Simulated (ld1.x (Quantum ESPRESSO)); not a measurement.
# Pseudopotential generation for Cd: PAW, LDA (PW92)

Task: generate the file, and judge it by its errors in other configurations, its logarithmic derivatives, its ghosts and its cutoff.

Method: ld1.x (Quantum ESPRESSO) 7.5, LDA (PW92), scalar-relativistic.

**1. Starting point**

The settings as typed:

```json
{"element": "cadmium (Cd, Z = 48)", "type": "PAW", "frozen core": "[Kr]", "valence charge": "12", "reference configuration": "4d10 5s2 5p0", "partial waves": "5s (bound): rcut 2.05, rcutus 2.60 bohr; 5s channel at 0.45 Ry: rcut 2.05, rcutus 2.60 bohr; 5p (bound, empty): rcut 1.75, rcutus 2.25 bohr; 5p channel at 2.7 Ry: rcut 1.75, rcutus 2.25 bohr; 4d (bound): rcut 0.85, rcutus 1.05 bohr; 4d channel at -0.55 Ry: rcut 0.85, rcutus 1.05 bohr", "local potential": "all-electron potential smoothed inside 2.50 bohr (lloc = -1)", "core correction": "Bessel-smoothed model core inside 0.95 bohr", "augmentation charge": "PSQ, inside the norm-conserving radii"}
```

The outer shells as boxes (Hund's rule for the drawing; the calculation is spin-unpolarised):

```
[Kr] core
4d [↑↓][↑↓][↑↓][↑↓][↑↓]
5s [↑↓]
5p [  ][  ][  ]
```

**2. Generating the potential**

The input, Cd.in:

```
 &input
   title='Cd', zed=48., rel=1, dft='PW', iswitch=3,
   config='[Kr] 4d10 5s2 5p0',
   nld=3, rlderiv=2.85, eminld=-3.0, emaxld=5.0, deld=0.02
 /
 &inputp
   pseudotype=3, lpaw=.true., tm=.true., lloc=-1, rcloc=2.50,
   nlcc=.true., new_core_ps=.true., rcore=0.95,
   which_augfun='PSQ', rmatch_augfun_nc=.true.,
   file_pseudopw='Cd.UPF', file_wfcaegen='ae.wfc', file_wfcncgen='nc.wfc', file_beta='beta', file_chi='chi', file_wfcusgen='us.wfc'
 /
6
5S  1  0   2.00   0.00  2.05  2.60  0.0
5S  1  0   0.00   0.45  2.05  2.60  0.0
5P  2  1   0.00   0.00  1.75  2.25  0.0
5P  2  1   0.00   2.70  1.75  2.25  0.0
4D  3  2  10.00   0.00  0.85  1.05  0.0
4D  3  2   0.00  -0.55  0.85  1.05  0.0
 &test
   configts(1)='4d10 5s2 5p0'
 /
```

Command:

```bash
ld1.x < Cd.in > Cd.out
```

The output, Cd.out (without the banner and most projector matrices):

```text
     Program LD1 v.7.5
     --------------------------- All-electron run ----------------------------

     Cd
     scalar relativistic calculation

     atomic number is 48.00
     dft =PW   lsd =0 sic =0 latt =0  beta=0.20 tr2=1.0E-14
     Exchange-correlation= PW
                           (   1   4   0   0   0   0   0)
     mesh =1239 r(mesh) =  99.86297 a.u. xmin = -7.00 dx = 0.01250
     1 Ry =  13.60569312 eV, c = 137.03599908

     n l     nl                  e(Ry)          e(Ha)          e(eV)
     1 0     1S 1( 2.00)     -1947.2309      -973.6155    -26493.4263
     2 0     2S 1( 2.00)      -289.1565      -144.5783     -3934.1749
     2 1     2P 1( 6.00)      -259.6245      -129.8122     -3532.3707
     3 0     3S 1( 2.00)       -53.8558       -26.9279      -732.7459
     3 1     3P 1( 6.00)       -44.1678       -22.0839      -600.9339
     4 0     4S 1( 2.00)        -7.7794        -3.8897      -105.8447
     4 1     4P 1( 6.00)        -4.9236        -2.4618       -66.9889
     3 2     3D 1(10.00)       -28.9583       -14.4792      -393.9978
     4 2     4D 1(10.00)        -0.8745        -0.4373       -11.8986
     5 0     5S 1( 2.00)        -0.4377        -0.2188        -5.9551
     5 1     5P 1( 0.00)        -0.0974        -0.0487        -1.3257

     final scf error:  2.4E-15 reached in  26 iterations

     Etot =  -11179.222207 Ry,   -5589.611104 Ha, -152101.066705 eV

     Ekin =   11629.846639 Ry,    5814.923319 Ha,  158232.124437 eV
     Encl =  -27039.616943 Ry,  -13519.808471 Ha, -367892.730286 eV
     Eh   =    4528.955143 Ry,    2264.477571 Ha,   61619.573839 eV
     Exc  =    -298.407046 Ry,    -149.203523 Ha,   -4060.034694 eV

     normalization and overlap integrals

     s(1S/1S) =  1.000000  <r> =   0.0304  <r2> =    0.0013  r(max) =   0.0198
     s(2S/2S) =  1.000000  <r> =   0.1318  <r2> =    0.0205  r(max) =   0.1112
     s(2P/2P) =  1.000000  <r> =   0.1149  <r2> =    0.0161  r(max) =   0.0888
     s(3S/3S) =  1.000000  <r> =   0.3590  <r2> =    0.1474  r(max) =   0.3259
     s(3P/3P) =  1.000000  <r> =   0.3576  <r2> =    0.1484  r(max) =   0.3178
     s(4S/4S) =  1.000000  <r> =   0.8785  <r2> =    0.8751  r(max) =   0.7916
     s(4P/4P) =  1.000000  <r> =   0.9598  <r2> =    1.0568  r(max) =   0.8427
     s(3D/3D) =  1.000000  <r> =   0.3350  <r2> =    0.1335  r(max) =   0.2668
     s(4D/4D) =  1.000000  <r> =   1.2923  <r2> =    2.0439  r(max) =   0.9790
     s(5S/5S) =  1.000000  <r> =   2.8669  <r2> =    9.5132  r(max) =   2.3194
     s(5P/5P) =  1.000000  <r> =   4.3464  <r2> =   22.7000  r(max) =   3.2505

     ------------------------ End of All-electron run ------------------------

     --------------------- Generating PAW atomic setup --------------------

      Generating local potential from pseudized AE potential:
      Matching radius rcloc =   2.5000

      Local pseudo, rcloc= 2.469 Estimated cut-off energy=     4.07 Ry

      Computing core charge for nlcc:

       r > 0.95 : true rho core
      Core charge pseudized with two Bessel functions
      Integrated core pseudo-charge :  11.72
      Wfc-us  5S rcutus= 2.596  Estimated cut-off energy=     6.83 Ry
      Wfc-us  5S rcutus= 2.596  Estimated cut-off energy=     8.77 Ry
      Wfc-us  5P rcutus= 2.234  Estimated cut-off energy=    14.06 Ry
      Wfc-us  5P rcutus= 2.234  Estimated cut-off energy=    18.53 Ry
      Wfc-us  4D rcutus= 1.055  Estimated cut-off energy=   100.44 Ry
      Wfc-us  4D rcutus= 1.055  Estimated cut-off energy=   101.07 Ry

     Required augmentation: PSQ   radius:    2.600000

     Q pseudized with Bessel functions
     Expected ecutrho=     547.4725 due to l1=  2   l2=  2

     Estimated PAW energy = -371.646190 Ryd

     The PAW screened D coefficients
     0.95074     0.84781     0.00000     0.00000     0.00000     0.00000
     0.84781     0.76172     0.00000     0.00000     0.00000     0.00000
     0.00000     0.00000     0.09193     0.21927     0.00000     0.00000
     0.00000     0.00000     0.21927     0.50540     0.00000     0.00000
     0.00000     0.00000     0.00000     0.00000    -5.56526    -4.38190
     0.00000     0.00000     0.00000     0.00000    -4.38190    -3.45401

     The PAW descreened D coefficients (US)
     0.33119     0.25813     0.00000     0.00000     0.00000     0.00000
     0.25813     0.19894     0.00000     0.00000     0.00000     0.00000
     0.00000     0.00000     0.15692     0.30186     0.00000     0.00000
     0.00000     0.00000     0.30186     0.55831     0.00000     0.00000
     0.00000     0.00000     0.00000     0.00000    -5.44976    -4.28895
     0.00000     0.00000     0.00000     0.00000    -4.28895    -3.37920

     ------------------- End of pseudopotential generation -------------------

     [... the all-electron block is printed once more ...]


     Computing logarithmic derivative in   2.85071
     Computing logarithmic derivative in   2.85071
     Computing the partial wave expansion
     R is outside the sphere for l=    0 j= 0.00
     R is outside the sphere for l=    0 j= 0.00
     R is outside the sphere for l=    1 j= 0.00
     R is outside the sphere for l=    1 j= 0.00
     R is outside the sphere for l=    2 j= 0.00
     R is outside the sphere for l=    2 j= 0.00

     ---------------------- Testing the pseudopotential ----------------------

     Cd
     scalar relativistic calculation

     atomic number is 48.00   valence charge is 12.00
     dft = SLA  PW   NOGX NOGC   lsd =0 sic =0 latt =0  beta=0.20 tr2=1.0E-14
     mesh =1239 r(mesh) =  99.86297 xmin = -7.00 dx = 0.01250

     n l     nl             e AE (Ry)        e PS (Ry)    De AE-PS (Ry)
     3 2     4D   1(10.00)       -0.87453       -0.87453        0.00000
     1 0     5S   1( 2.00)       -0.43769       -0.43769        0.00000
     2 1     5P   1( 0.00)       -0.09743       -0.09743       -0.00000

     eps = 2.4E-15  iter =  3

     Etot =  -11179.222207 Ry,   -5589.611104 Ha, -152101.066705 eV
     Etotps =  -371.646193 Ry,    -185.823097 Ha,   -5056.504058 eV

     Ekin =     188.328954 Ry,      94.164477 Ha,    2562.345955 eV
     Encl =    -349.279812 Ry,    -174.639906 Ha,   -4752.193933 eV
     Ehrt =      87.711708 Ry,      43.855854 Ha,    1193.378583 eV
     Ecxc =    -298.407044 Ry,    -149.203522 Ha,   -4060.034663 eV
     (Ecc =     -22.059590 Ry,     -11.029795 Ha,    -300.136012 eV)

     ---------------------- End of pseudopotential test ----------------------
```

Run time: 1.7 s. Hardware: 1 thread of Neoverse-V2, shared host. This counts the later configuration tests of the new file too.

All-electron and pseudo partial waves u(r) = r·R(r), from the program's wave files:

```
r (bohr)    5s AE   5s PS    4d AE   4d PS
   0.130  -0.0605  0.0621  -0.3491  0.0152
   0.260   0.1889  0.1237  -0.4445  0.1083
   0.390   0.0436  0.1839  -0.0871  0.3005
   0.520  -0.1811  0.2424   0.3429  0.5434
   0.650  -0.2895  0.2985   0.6668  0.7576
   0.780  -0.2692  0.3517   0.8544  0.8896
   0.910  -0.1668  0.4016   0.9318  0.9389
   1.040  -0.0281  0.4477   0.9355  0.9356
   1.170   0.1158  0.4897   0.8960  0.8960
   1.300   0.2482  0.5274   0.8339  0.8339
   1.430   0.3616  0.5605   0.7621  0.7621
   1.560   0.4538  0.5888   0.6884  0.6884
   1.690   0.5255  0.6123   0.6171  0.6171
   1.820   0.5786  0.6308   0.5502  0.5502
   1.950   0.6157  0.6444   0.4889  0.4889
   2.080   0.6391  0.6530   0.4334  0.4334
   2.210   0.6512  0.6568   0.3836  0.3836
   2.340   0.6541  0.6556   0.3391  0.3391
   2.470   0.6496  0.6498   0.2996  0.2996
   2.600   0.6391  0.6391   0.2646  0.2646
   2.730   0.6241  0.6241   0.2336  0.2336
   2.860   0.6056  0.6056   0.2062  0.2062
   2.990   0.5844  0.5844   0.1820  0.1820
   3.120   0.5614  0.5614   0.1607  0.1607
   3.250   0.5372  0.5372   0.1418  0.1418
   3.380   0.5122  0.5122   0.1252  0.1252
```

[end of part 1 of 2]
